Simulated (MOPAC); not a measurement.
**GaPH2O (SMILES [O]1[PH][GaH]1): MNDO**

What is the electrostatic solvation energy at fixed shape (COSMO, dmf) of GaPH2O at MNDO? 

Program for the calculation: MOPAC 23.2.5.

6 further runs of the same task are left out: 6 set aside as unsound or not needed.

### Step 1. The structure to begin with

The species is GaPH2O (5 atoms), meant as a singlet with charge 0. SMILES: `[O]1[PH][GaH]1`. Geometry: a GFN2-xTB relaxation, a rough one for these elements and not checked as a minimum.

Bond lengths: O1–P2 1.503 Å, P2–Ga3 2.403 Å, P2–H4 1.476 Å, Ga3–H5 1.689 Å. Angles: O1–P2–Ga3 70.4°, O1–P2–H4 103.6°, Ga3–P2–H4 89.0°, P2–Ga3–H5 107.8°.

### Step 2. Energy and forces at MNDO

gah2op.mop reads:

```
MNDO 1SCF BONDS DISP GRADIENTS AUX(PRECISION=6) THREADS=1
GaH2OP

O 0.099040 1 0.053100 1 1.136650 1
P -0.199710 1 -1.229970 1 0.412330 1
Ga 0.633750 1 0.399320 1 -1.145320 1
H -1.556190 1 -1.016600 1 -0.128110 1
H 1.023100 1 1.794160 1 -0.275550 1
```

Command:

```bash
$ mopac gah2op.mop
```

gah2op.out:

```text
MOPAC v23.2.5
MNDO CALCULATION RESULTS
[...]
           Empirical Formula: H2 O P Ga  =     5 atoms
      MOLECULAR POINT GROUP   :   C1
[...]
     SCF FIELD WAS ACHIEVED
[...]
                              SUM =         13.15866 KCAL/MOL = FINAL HEAT OF FORMATION
          TOTAL ENERGY            =       -563.67672 EV
          ELECTRONIC ENERGY       =      -1138.73460 EV
          CORE-CORE REPULSION     =        575.05788 EV
          COSMO AREA              =        100.85 SQUARE ANGSTROMS
          COSMO VOLUME            =         86.76 CUBIC ANGSTROMS
          GRADIENT NORM           =        151.57219          =       67.78514 PER ATOM
          IONIZATION POTENTIAL    =          9.844198 EV
          HOMO LUMO ENERGIES (EV) =         -9.844 -1.610
          NO. OF FILLED LEVELS    =          8
          MOLECULAR WEIGHT        =        118.7240         POINT GROUP:  C1
[...]
                             CARTESIAN COORDINATES
   1    O        0.099040000     0.053100000     1.136650000
   2    P       -0.199710000    -1.229970000     0.412330000
   3   Ga        0.633750000     0.399320000    -1.145320000
   4    H       -1.556190000    -1.016600000    -0.128110000
   5    H        1.023100000     1.794160000    -0.275550000
           Empirical Formula: H2 O P Ga  =     5 atoms
      MOLECULAR POINT GROUP   :   C1
[...]
              NET ATOMIC CHARGES AND DIPOLE CONTRIBUTIONS
  ATOM NO.   TYPE          CHARGE      No. of ELECS.   s-Pop       p-Pop
    1          O          -0.401090        6.4011     1.90981     4.49128
    2          P           0.573671        4.4263     1.84323     2.58309
    3         Ga           0.160602        2.8394     1.89381     0.94559
    4          H          -0.156705        1.1567     1.15670
    5          H          -0.176478        1.1765     1.17648
 DIPOLE           X         Y         Z       TOTAL
 POINT-CHG.     0.052    -3.939    -1.607     4.255
 HYBRID        -0.584     2.251     0.457     2.370
 SUM           -0.532    -1.688    -1.150     2.111
[...]
 * JOB ENDED NORMALLY *
[...]
```

Wall time 0.04 s (1 thread of Arm Neoverse N1, shared host).

### Step 3. Energy and one-electron properties at MNDO (COSMO dmf)

mol.xyz reads:

```xyz
5
job GaH2OP
O      0.099040     0.053100     1.136650
P     -0.199710    -1.229970     0.412330
Ga     0.633750     0.399320    -1.145320
H     -1.556190    -1.016600    -0.128110
H      1.023100     1.794160    -0.275550
```

mol.mop reads:

```
MNDO MULLIK PI VECTORS 1SCF PRTINT EPS=37.2 AUX(PRECISION=6) T=10M THREADS=1
job GaH2OP

O   0.09904 1  0.05310 1  1.13665 1
P  -0.19971 1 -1.22997 1  0.41233 1
Ga  0.63375 1  0.39932 1 -1.14532 1
H  -1.55619 1 -1.01660 1 -0.12811 1
H   1.02310 1  1.79416 1 -0.27555 1
```

Command:

```bash
$ obabel mol.xyz -omop -xk "MNDO MULLIK PI VECTORS 1SCF PRTINT EPS=37.2 AUX(PRECISION=6) T=10M THREADS=1" -O mol.mop
$ mopac mol.mop
```

mol.out:

```text
MOPAC v23.2.5
MNDO CALCULATION RESULTS
[...]
           Empirical Formula: H2 O P Ga  =     5 atoms
      MOLECULAR POINT GROUP   :   C1
[...]
     SCF FIELD WAS ACHIEVED
[...]
          FINAL HEAT OF FORMATION =          5.48304 KCAL/MOL =      22.94102 KJ/MOL
          VAN DER WAALS AREA      =        100.85 SQUARE ANGSTROMS
          DIELECTRIC ENERGY       =         -0.46295 EV
          COSMO AREA              =        100.85 SQUARE ANGSTROMS
          COSMO VOLUME            =         86.76 CUBIC ANGSTROMS
          IONIZATION POTENTIAL    =         10.180995 EV
          HOMO LUMO ENERGIES (EV) =        -10.181 -1.556
          NO. OF FILLED LEVELS    =          8
          MOLECULAR WEIGHT        =        118.7240         POINT GROUP:  C1
[...]
                             CARTESIAN COORDINATES
   1    O        0.099040000     0.053100000     1.136650000
   2    P       -0.199710000    -1.229970000     0.412330000
   3   Ga        0.633750000     0.399320000    -1.145320000
   4    H       -1.556190000    -1.016600000    -0.128110000
   5    H        1.023100000     1.794160000    -0.275550000
[...]
              NET ATOMIC CHARGES AND DIPOLE CONTRIBUTIONS
  ATOM NO.   TYPE          CHARGE      No. of ELECS.   s-Pop       p-Pop
    1          O          -0.483853        6.4839     1.90673     4.57713
    2          P           0.709134        4.2909     1.84760     2.44326
    3         Ga           0.253723        2.7463     1.89858     0.84770
    4          H          -0.168960        1.1690     1.16896
    5          H          -0.310044        1.3100     1.31004
 DIPOLE           X         Y         Z       TOTAL
 POINT-CHG.    -0.399    -5.673    -2.119     6.069
 HYBRID        -0.587     2.324     0.526     2.454
 SUM           -0.986    -3.349    -1.592     3.837
[...]
 * JOB ENDED NORMALLY *
[...]
```

Wall time 0.04 s (1 thread of Arm Neoverse N1, shared host).

Atomic charges (e):

```
atom  program's own  Mulliken
  O1         -0.484    -0.547
  P2         +0.709    +0.732
 Ga3         +0.254    +0.349
  H4         -0.169    -0.178
  H5         -0.310    -0.356
```

### Step 4. What came out

At MNDO:

| quantity | value |
| --- | --- |
| gas phase: total energy | -20.71474 Eh |
| gas phase: dipole moment | 2.11 D |
| gas phase: HOMO energy | -9.84 eV |
| gas phase: LUMO energy | -1.61 eV |
| gas phase: HOMO–LUMO gap | 8.23 eV |
| gas phase: heat of formation at this unrelaxed shape | 13.2 kcal/mol |
| gas phase: largest force on an atom | 3.963 eV/Å |
| COSMO, dmf: dipole moment | 3.84 D |
| COSMO, dmf: HOMO energy | -10.18 eV |
| COSMO, dmf: LUMO energy | -1.56 eV |
| COSMO, dmf: HOMO–LUMO gap | 8.62 eV |
| COSMO, dmf: heat of formation | 5.5 kcal/mol |
| energy change from gas to solvent at fixed shape | -0.333 eV |

In words: The solvent model (COSMO, dmf) lowers the energy by 0.33 eV (−32.1 kJ/mol) at the same shape. It holds the electrostatic part alone, without cavity or dispersion terms. The largest force (gas phase) is 3.96 eV/Å: the shape isn't a stationary point for this species at this level. Mulliken charges (COSMO, dmf) run from -0.55 on O1 to +0.73 on P2.
